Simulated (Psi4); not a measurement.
# PBE0/def2-TZVP (Cholesky decomposition, core potential, cholesky tolerance 1e-05, sweep point 7) run of HfH4 (SMILES [H][Hf]([H])([H])[H])

What is the vertical singlet–triplet gap of HfH4 at PBE0/def2-TZVP (Cholesky decomposition, core potential, cholesky tolerance 1e-05, sweep point 7)? 

Program for the calculation: Psi4 1.11.

## Step 1: Starting point

The species is HfH4 (5 atoms), meant as a singlet with charge 0. As SMILES, `[H][Hf]([H])([H])[H]`. Geometry: a GFN2-xTB relaxation, a rough one for these elements and not checked as a minimum.

Bond lengths: Hf1–H2 1.864 Å, Hf1–H3 1.863 Å, Hf1–H4 1.864 Å, Hf1–H5 1.864 Å. Angles: H2–Hf1–H3 109.5°, H2–Hf1–H4 109.5°, H2–Hf1–H5 109.4°, H3–Hf1–H4 109.5°, H3–Hf1–H5 109.5°, H4–Hf1–H5 109.5°.

## Step 2: A single-point energy at PBE0/def2-TZVP (Cholesky decomposition, core potential, cholesky tolerance 1e-05, sweep point 7)

File h4hf.inp:

```
memory 1.6 GB

molecule {
  0 1
  Hf     0.000070     0.000180    -0.000140
  H      0.010430    -0.017760     1.863600
  H      1.753220     0.010280    -0.631130
  H     -0.886000     1.525370    -0.601880
  H     -0.877720    -1.518080    -0.630450
  symmetry c1
}

set puream true
set scf_type cd
set dft_radial_points 99
set dft_spherical_points 590
set cholesky_tolerance 1e-05

result, w = energy("pbe0/def2-TZVP", return_wfn=True)
print_variables()
```

Launch:

```sh
$ psi4 -n 1 h4hf.inp h4hf.out
```

h4hf.out, cut to the lines that bear on the results:

```text
[...]
    !!!  WARNING: ECP capability is in beta. Please check occupations closely.  !!!
[...]
  Running in c1 symmetry.
[...]
  Nuclear repulsion =   14.673090977386636
[...]
  Multiplicity = 1
[...]
  Nalpha       = 8
  Nbeta        = 8
[...]
    Number of basis functions: 64
[...]
   @RKS iter   1:   -50.27324648938177   -5.28938e-01   2.96477e-03 ADIIS/DIIS
[...]
   @RKS iter   7:   -50.30224193907809   -2.82745e-08   4.19749e-07 DIIS
[...]
    Orbital Energies [Eh]
    ---------------------
    Doubly Occupied:
       1A     -2.531083     2A     -1.359923     3A     -1.359916
       4A     -1.359911     5A     -0.360900     6A     -0.310262
       7A     -0.310221     8A     -0.310205
[...]
  @RKS Final Energy:   -50.30224193907809
   => Energetics <=
    Nuclear Repulsion Energy =             14.6730909773866358
    One-Electron Energy =                -110.1943827344790350
    Two-Electron Energy =                  50.8201330465002741
    DFT Exchange-Correlation Energy =      -5.6010832284859706
    Empirical Dispersion Energy =           0.0000000000000000
    VV10 Nonlocal Energy =                  0.0000000000000000
    Total Energy =                        -50.3022419390780939
[...]
 Multipole Moments:
 ------------------------------------------------------------------------------------
     Multipole            Electronic (a.u.)      Nuclear  (a.u.)        Total (a.u.)
 ------------------------------------------------------------------------------------
 L = 1.  Multiply by 2.5417464519 to convert [e a0] to [Debye]
 Dipole X            :          0.0009930           -0.0006034            0.0003896
 Dipole Y            :          0.0020346           -0.0015689            0.0004657
 Dipole Z            :         -0.0017915            0.0012069           -0.0005846
 Magnitude           :                                                    0.0008428
[...]
```

It took 9.3 s on 1 thread of Intel Xeon Platinum 8259CL at 2.50GHz (Skylake/Cascade Lake), shared host; peak memory 0.72 GiB.

## Step 3: The triplet

File h4hf.in:

```
memory 1600 MB

molecule system {
  0 3
  Hf     0.000070     0.000180    -0.000140
  H      0.010430    -0.017760     1.863600
  H      1.753220     0.010280    -0.631130
  H     -0.886000     1.525370    -0.601880
  H     -0.877720    -1.518080    -0.630450
  symmetry c1
}

set basis def2-TZVP
set reference uks
set puream true
set scf_type cd
set dft_radial_points 99
set dft_spherical_points 590
set cholesky_tolerance 1e-05
set maxiter 150

energy("pbe0")
```

Launch:

```sh
$ psi4 -n 1 h4hf.in h4hf.out
```

h4hf.out, cut to the lines that bear on the results:

```text
[...]
    !!!  WARNING: ECP capability is in beta. Please check occupations closely.  !!!
[...]
  Running in c1 symmetry.
[...]
  Nuclear repulsion =   14.673090977386636
[...]
  Multiplicity = 3
[...]
  Nalpha       = 9
  Nbeta        = 7
[...]
    Number of basis functions: 64
[...]
   @UKS iter   1:   -50.10431912237686   -3.60010e-01   3.37831e-03 DIIS/ADIIS
[...]
   @UKS iter  30:   -50.15238479753462   -1.87778e-08   8.01814e-07 DIIS
[...]
   @S^2 Observed:                2.009565065E+00
[...]
    Orbital Energies [Eh]
    ---------------------
    Alpha Occupied:
       1A     -2.497610     2A     -1.343782     3A     -1.333945
       4A     -1.327332     5A     -0.413829     6A     -0.381509
       7A     -0.306665     8A     -0.282889     9A     -0.166789
    Alpha Virtual:
      10A     -0.074319    11A     -0.046074    12A     -0.042894
      13A     -0.041552    14A      0.046251    15A      0.102943
      16A      0.129276    17A      0.140454    18A      0.148063
      19A      0.170306    20A      0.174325    21A      0.213262
      22A      0.214819    23A      0.219501    24A      0.313756
      25A      0.323049    26A      0.357954    27A      0.384613
[...]
  @UKS Final Energy:   -50.15238479753462
   => Energetics <=
    Nuclear Repulsion Energy =             14.6730909773866358
    One-Electron Energy =                -110.3434432664934519
    Two-Electron Energy =                  51.1132810438572349
    DFT Exchange-Correlation Energy =      -5.5953135522850328
    Empirical Dispersion Energy =           0.0000000000000000
    VV10 Nonlocal Energy =                  0.0000000000000000
    Total Energy =                        -50.1523847975346158
[...]
 Multipole Moments:
 ------------------------------------------------------------------------------------
     Multipole            Electronic (a.u.)      Nuclear  (a.u.)        Total (a.u.)
 ------------------------------------------------------------------------------------
 L = 1.  Multiply by 2.5417464519 to convert [e a0] to [Debye]
 Dipole X            :          0.5383238           -0.0006034            0.5377203
 Dipole Y            :         -0.0004354           -0.0015689           -0.0020043
 Dipole Z            :          0.3782118            0.0012069            0.3794187
 Magnitude           :                                                    0.6581077
[...]
```

Wall time 35 s (1 thread of Intel Xeon Platinum 8259CL at 2.50GHz (Skylake/Cascade Lake), shared host); peak memory 0.72 GiB.

## Step 4: Summary of results

Level: PBE0/def2-TZVP (Cholesky decomposition, core potential, cholesky tolerance 1e-05, sweep point 7).

| quantity | value |
| --- | --- |
| singlet: total energy | -50.30224 Eh |
| singlet: dipole moment | 0.00 D |
| singlet: HOMO energy | -8.44 eV |
| singlet: LUMO energy | -2.10 eV |
| singlet: HOMO–LUMO gap | 6.34 eV |
| triplet: total energy | -50.15238 Eh |
| triplet: dipole moment | 1.67 D |
| triplet: HOMO energy (highest over α and β) | -4.54 eV |
| triplet: ⟨S²⟩ | 2.010 |
| vertical energy of the triplet above the singlet | 4.078 eV |

What this shows: At this shape the triplet lies 4.08 eV (94 kcal/mol) above the singlet.
